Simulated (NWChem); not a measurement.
# the pair SiH4S2···BH3: a chain of runs

We compute the energy (singlet BSiH7S2, revPBE-D3(BJ)/3-21G), then the energy (singlet SiH4S2, revPBE-D3(BJ)/3-21G), then a single-point energy (singlet BH3, revPBE-D3(BJ)/3-21G), then the energy (singlet SiH4S2, revPBE-D3(BJ)/3-21G), then the energy (singlet BH3, revPBE-D3(BJ)/3-21G) of BH7S2Si and its partners. 

The calculation is run with NWChem 7.3.0.

## 1. The molecule

The species is BSiH7S2 (11 atoms), meant as a singlet with charge 0. The two molecules were placed rigidly side by side, at 0.85 times their contact distance; the pair isn't optimised.

Bond lengths: S1–Si2 2.137 Å, Si2–S3 2.126 Å, S1–H4 1.345 Å, Si2–H5 1.484 Å, Si2–H6 1.482 Å, S3–H7 1.344 Å, B8–H9 1.193 Å, B8–H10 1.193 Å, B8–H11 1.193 Å. Some angles: S1–Si2–S3 108.8°, S1–Si2–H5 108.3°, S1–Si2–H6 113.2°, S3–Si2–H5 113.0°, S3–Si2–H6 104.0°, Si2–S1–H4 93.8°, Si2–S3–H7 94.4°, H5–Si2–H6 109.7°, H9–B8–H10 120.0°, H9–B8–H11 120.0°.

## 2. A single-point energy at revPBE-D3(BJ)/3-21G (run 1)

The input, bh7s2si.nw:

```
start bh7s2si
memory stack 880 mb heap 220 mb global 1100 mb

geometry units au noautosym nocenter noautoz
  S   -2.73942258  -1.75818229  -1.01731516
  Si  -0.01594929   0.81751442   0.48293841
  S    2.93296833  -1.28310514   2.22602179
  H   -3.60435023  -0.10561679  -2.74320203
  H    0.89300898   2.45118265  -1.60709869
  H   -1.02846455   2.40809690   2.55483413
  H    3.56224713  -2.52994644   0.10385935
  B   -7.54919131   0.02745772   2.12435452
  H   -9.12837874   1.44787036   1.36587515
  H   -7.32960513  -2.01560078   1.19462816
  H   -6.18932549   0.65038704   3.81227679
end

basis "ao basis" spherical bse
  * library 3-21G
end

dft
  xc revpbe cpbe96
  disp vdw 4
  grid fine
  convergence energy 1e-08
  maxiter 100
  mulliken
  noprint "final vectors analysis"
end

task dft energy
```

The run is started by

```sh
$ nwchem bh7s2si.nw > bh7s2si.out
```

Standard output:

```text
[...]
          Wavefunction type:  closed shell.
          No. of atoms     :    11
          No. of electrons :    58
[...]
          Charge           :     0
          Spin multiplicity:     1
[...]
          AO basis - number of functions:    62
[...]
              XC Information
              --------------
                        RevPBE Exchange Functional  1.000
            Perdew 1991 LDA Correlation Functional  1.000 local
           PerdewBurkeErnz. Correlation Functional  1.000 non-local
[...]
 d= 0,ls=0.0,diis     1  -1108.9526334212 -1.36D+03  2.83D-02  5.95D-01     0.9
[...]
 d= 0,ls=0.0,diis    10  -1109.0393709598 -1.69D-09  4.62D-07  4.50D-10     6.7
         Total DFT energy =    -1109.039370959778
      One electron energy =    -2037.469936994636
           Coulomb energy =      752.776525892287
    Exchange-Corr. energy =      -78.527767092722
 Nuclear repulsion energy =      254.204743282088
    Dispersion correction =       -0.022936046795
[...]
      Total Density - Mulliken Population Analysis
     ---------------------------------------------
    Atom       Charge   Shell Charges
 -----------   ------   -------------------------------------------------------
    1 S   16    16.31   2.00  1.96  5.87  1.04  2.51  1.00  1.92
    2 Si  14    13.49   2.00  1.97  5.85  0.78  1.74  0.55  0.61
    3 S   16    16.31   2.00  1.96  5.87  1.04  2.52  1.00  1.92
    4 H    1     0.88   0.45  0.43
    5 H    1     1.05   0.44  0.62
    6 H    1     1.04   0.44  0.60
    7 H    1     0.88   0.45  0.43
    8 B    5     5.15   1.98  0.43  1.21  0.83  0.69
    9 H    1     0.98   0.46  0.52
   10 H    1     0.94   0.46  0.48
[...]
```

Run time: 7.2 s. Hardware: 1 thread of AMD EPYC 9R45 (Zen 5), shared host; peak memory 0.13 GiB.

## 3. SiH4S2: the energy at revPBE-D3(BJ)/3-21G (run 2)

The input, nw.nw:

```
echo
start nw
memory total 2200 mb
charge 0

geometry units angstroms noautosym nocenter noautoz
  S    -1.449640   -0.930390   -0.538340
  Si   -0.008440    0.432610    0.255560
  S     1.552060   -0.678990    1.177960
  H    -1.907340   -0.055890   -1.451640
  H     0.472560    1.297110   -0.850440
  H    -0.544240    1.274310    1.351960
  H     1.885060   -1.338790    0.054960
end

basis spherical bse
  S library 3-21G
  Si library 3-21G
  H library 3-21G
end

dft
  xc revpbe cpbe96
  disp vdw 4
  grid fine
  convergence energy 1e-08
  iterations 100
  mulliken
  noprint "final vectors analysis"
end

task dft
```

The run is started by

```sh
$ nwchem nw.nw > nw.out
```

Standard output:

```text
[...]
          Wavefunction type:  closed shell.
          No. of atoms     :     7
          No. of electrons :    50
[...]
          Charge           :     0
          Spin multiplicity:     1
[...]
          AO basis - number of functions:    47
[...]
              XC Information
              --------------
                        RevPBE Exchange Functional  1.000
            Perdew 1991 LDA Correlation Functional  1.000 local
           PerdewBurkeErnz. Correlation Functional  1.000 non-local
[...]
 d= 0,ls=0.0,diis     1  -1082.5186618066 -1.28D+03  3.64D-02  5.19D-01     0.5
[...]
 d= 0,ls=0.0,diis    10  -1082.5919458347 -1.21D-09  3.35D-07  9.52D-11     3.2
         Total DFT energy =    -1082.591945834685
      One electron energy =    -1885.970179636325
           Coulomb energy =      681.447542692448
    Exchange-Corr. energy =      -73.428597275300
 Nuclear repulsion energy =      195.375250310932
    Dispersion correction =       -0.015961926440
[...]
      Total Density - Mulliken Population Analysis
     ---------------------------------------------
    Atom       Charge   Shell Charges
 -----------   ------   -------------------------------------------------------
    1 S   16    16.32   2.00  1.96  5.87  1.04  2.52  1.00  1.94
    2 Si  14    13.49   2.00  1.97  5.85  0.78  1.74  0.55  0.61
    3 S   16    16.31   2.00  1.96  5.87  1.04  2.52  1.00  1.93
    4 H    1     0.89   0.45  0.44
    5 H    1     1.06   0.44  0.62
    6 H    1     1.04   0.44  0.61
    7 H    1     0.88   0.45  0.43
[...]
```

It took 3.9 s on 1 thread of AMD EPYC 9R45 (Zen 5), shared host; peak memory 0.12 GiB.

## 4. BH3: the energy at revPBE-D3(BJ)/3-21G (run 3)

The input, bh3.nw:

```
start bh3
memory total 2200 mb
charge 0
geometry units bohr noautosym nocenter noautoz
   B  -7.54919131  0.02745772  2.12435452
   H  -9.12837874  1.44787036  1.36587515
   H  -7.32960513 -2.01560078  1.19462816
   H  -6.18932549  0.65038704  3.81227679
end
basis spherical bse
   * library 3-21G
end
dft
   xc revpbe cpbe96
   disp vdw 4
   grid fine
   convergence energy 1e-08
   iterations 100
   mulliken
   print low
end
task dft energy
```

The run is started by

```sh
$ nwchem bh3.nw > bh3.out
```

Standard output:

```text
[...]
 d= 0,ls=0.0,diis     1    -26.4307715528 -3.38D+01  2.14D-02  7.51D-02     0.1
[...]
 d= 0,ls=0.0,diis     6    -26.4442450325 -4.79D-10  3.69D-08  1.64D-13     0.3
         Total DFT energy =      -26.444245032477
      One electron energy =      -48.855769067131
           Coulomb energy =       20.091615249178
    Exchange-Corr. energy =       -5.096558461248
 Nuclear repulsion energy =        7.418841318851
    Dispersion correction =       -0.002374072127
[...]
      Total Density - Mulliken Population Analysis
     ---------------------------------------------
    Atom       Charge   Shell Charges
 -----------   ------   -------------------------------------------------------
    1 B    5     5.10   1.98  0.44  1.20  0.81  0.66
    2 H    1     0.97   0.46  0.50
    3 H    1     0.97   0.46  0.50
    4 H    1     0.97   0.46  0.50
[...]
```

It took 0.86 s on 1 thread of AMD EPYC 9R45 (Zen 5), shared host; peak memory 0.11 GiB.

## 5. SiH4S2 among ghost functions: the energy at revPBE-D3(BJ)/3-21G (with ghost functions) (run 4)

The input, calc.nw:

```
start calc
title "H4S2Si"
memory stack 880 mb heap 220 mb global 1100 mb

geometry noautosym nocenter noautoz
 S    -1.449640   -0.930390   -0.538340
 Si   -0.008440    0.432610    0.255560
 S     1.552060   -0.678990    1.177960
 H    -1.907340   -0.055890   -1.451640
 H     0.472560    1.297110   -0.850440
 H    -0.544240    1.274310    1.351960
 H     1.885060   -1.338790    0.054960
 bqB     -3.994860     0.014530     1.124160
 bqH     -4.830530     0.766180     0.722790
 bqH     -3.878660    -1.066610     0.632170
 bqH     -3.275250     0.344170     2.017370
end

basis spherical bse
 S library 3-21G
 Si library 3-21G
 H library 3-21G
 bqB library B 3-21G
 bqH library H 3-21G
end

dft
 xc revpbe cpbe96
 disp vdw 4
 grid fine
 convergence energy 1e-08
 iterations 100
 mulliken
 print low
end

task dft energy
```

The run is started by

```sh
$ nwchem calc.nw > calc.out
```

Standard output:

```text
[...]
 d= 0,ls=0.0,diis     1  -1082.5216552272 -1.28D+03  2.76D-02  5.20D-01     0.9
[...]
 d= 0,ls=0.0,diis    10  -1082.5949120729 -1.32D-09  2.56D-07  9.14D-11     6.4
         Total DFT energy =    -1082.594912072925
      One electron energy =    -1885.940166002968
           Coulomb energy =      681.410331392218
    Exchange-Corr. energy =      -73.424365846668
 Nuclear repulsion energy =      195.375250310932
    Dispersion correction =       -0.015961926440
[...]
      Total Density - Mulliken Population Analysis
     ---------------------------------------------
    Atom       Charge   Shell Charges
 -----------   ------   -------------------------------------------------------
    1 S   16    16.33   2.00  1.96  5.87  1.04  2.52  1.00  1.94
    2 Si  14    13.49   2.00  1.97  5.85  0.78  1.74  0.55  0.61
    3 S   16    16.31   2.00  1.96  5.87  1.04  2.52  1.00  1.92
    4 H    1     0.89   0.45  0.44
    5 H    1     1.06   0.44  0.62
    6 H    1     1.04   0.44  0.61
    7 H    1     0.88   0.45  0.43
    8 X    0    -0.00   0.00  0.00  0.00  0.00 -0.01
    9 X    0    -0.00  -0.00 -0.00
   10 X    0    -0.00   0.00 -0.00
[...]
```

It took 6.9 s on 1 thread of AMD EPYC 9R45 (Zen 5), shared host; peak memory 0.13 GiB.

## 6. BH3 among ghost functions: the energy at revPBE-D3(BJ)/3-21G (with ghost functions) (run 5)

The input, input.nw:

```
start input
title "BH3"
memory stack 880 mb heap 220 mb global 1100 mb
charge 0

geometry units angstroms noautosym nocenter noautoz
  B    -3.994860    0.014530    1.124160
  H    -4.830530    0.766180    0.722790
  H    -3.878660   -1.066610    0.632170
  H    -3.275250    0.344170    2.017370
  bqS     -1.449640    -0.930390    -0.538340
  bqSi    -0.008440     0.432610     0.255560
  bqS      1.552060    -0.678990     1.177960
  bqH     -1.907340    -0.055890    -1.451640
  bqH      0.472560     1.297110    -0.850440
  bqH     -0.544240     1.274310     1.351960
  bqH      1.885060    -1.338790     0.054960
end

basis spherical bse
  B library 3-21G
  H library 3-21G
  bqS library S 3-21G
  bqSi library Si 3-21G
  bqH library H 3-21G
end

dft
  xc revpbe cpbe96
  disp vdw 4
  grid fine
  convergence energy 1e-08
  iterations 100
  mulliken
  noprint "final vectors analysis"
end

task dft energy
```

The run is started by

```sh
$ nwchem input.nw > input.out
```

Standard output:

```text
[...]
          Wavefunction type:  closed shell.
          No. of atoms     :    11
          No. of electrons :     8
[...]
          Charge           :     0
          Spin multiplicity:     1
[...]
          AO basis - number of functions:    62
[...]
              XC Information
              --------------
                        RevPBE Exchange Functional  1.000
            Perdew 1991 LDA Correlation Functional  1.000 local
           PerdewBurkeErnz. Correlation Functional  1.000 non-local
[...]
 d= 0,ls=0.0,diis     1    -26.4313701372 -3.39D+01  5.18D-03  7.59D-02     0.8
[...]
 d= 0,ls=0.0,diis     6    -26.4448586088 -5.02D-10  1.78D-07  5.01D-11     3.4
         Total DFT energy =      -26.444858608831
      One electron energy =      -48.853812194914
           Coulomb energy =       20.088554321949
    Exchange-Corr. energy =       -5.096068514235
 Nuclear repulsion energy =        7.418841850512
    Dispersion correction =       -0.002374072144
[...]
      Total Density - Mulliken Population Analysis
     ---------------------------------------------
    Atom       Charge   Shell Charges
 -----------   ------   -------------------------------------------------------
    1 B    5     5.10   1.98  0.44  1.20  0.81  0.65
    2 H    1     0.97   0.46  0.51
    3 H    1     0.96   0.46  0.50
    4 H    1     0.96   0.46  0.50
    5 X    0    -0.00   0.00  0.00 -0.00  0.00  0.00 -0.00 -0.00
    6 X    0     0.00  -0.00 -0.00 -0.00 -0.00  0.00  0.00  0.00
    7 X    0    -0.00   0.00  0.00 -0.00  0.00  0.00 -0.00 -0.00
    8 X    0     0.00   0.00  0.00
    9 X    0     0.00  -0.00  0.00
   10 X    0     0.00  -0.00  0.00
[...]
```

Run time: 4.2 s. Hardware: 1 thread of AMD EPYC 9R45 (Zen 5), shared host; peak memory 0.13 GiB.

## 7. Summary of results

| quantity | value |
| --- | --- |
| run 1, revPBE-D3(BJ)/3-21G: total energy | -1109.03937 Eh |
| run 1, revPBE-D3(BJ)/3-21G: dipole moment | 2.55 D |
| run 1, revPBE-D3(BJ)/3-21G: dispersion energy | -60.22 kJ/mol |
| SiH4S2: total energy | -1082.59195 Eh |
| SiH4S2: dipole moment | 2.50 D |
| SiH4S2: dispersion energy | -41.91 kJ/mol |
| BH3: total energy | -26.44425 Eh |
| BH3: dispersion energy | -6.23 kJ/mol |
| SiH4S2 among ghost functions: total energy | -1082.59491 Eh |
| SiH4S2 among ghost functions: dispersion energy | -41.91 kJ/mol |
| BH3 among ghost functions: total energy | -26.44486 Eh |
| BH3 among ghost functions: dipole moment | 0.04 D |
| BH3 among ghost functions: dispersion energy | -6.23 kJ/mol |
| interaction energy of the rigid parts SiH4S2 and BH3 (parts in their own basis; closest atoms 2.70 Å apart) | -0.087 eV |
| interaction energy of the rigid parts SiH4S2 and BH3 (parts in the whole basis, counterpoise; closest atoms 2.70 Å apart) | 0.011 eV |

In words: The interaction energy of the rigid parts SiH4S2 and BH3 (parts in their own basis; closest atoms 2.70 Å apart) is −0.09 eV (−2.0 kcal/mol). Without counterpoise this holds the superposition error of the basis. The interaction energy of the rigid parts SiH4S2 and BH3 (parts in the whole basis, counterpoise; closest atoms 2.70 Å apart) is 0.01 eV (1.0 kJ/mol). The basis-set superposition error is 9.4 kJ/mol. It is larger than the uncorrected attraction, which is thus an artefact of the basis. Mulliken charges (SiH4S2) run from -0.32 on S1 to +0.51 on Si2; they depend strongly on the basis.
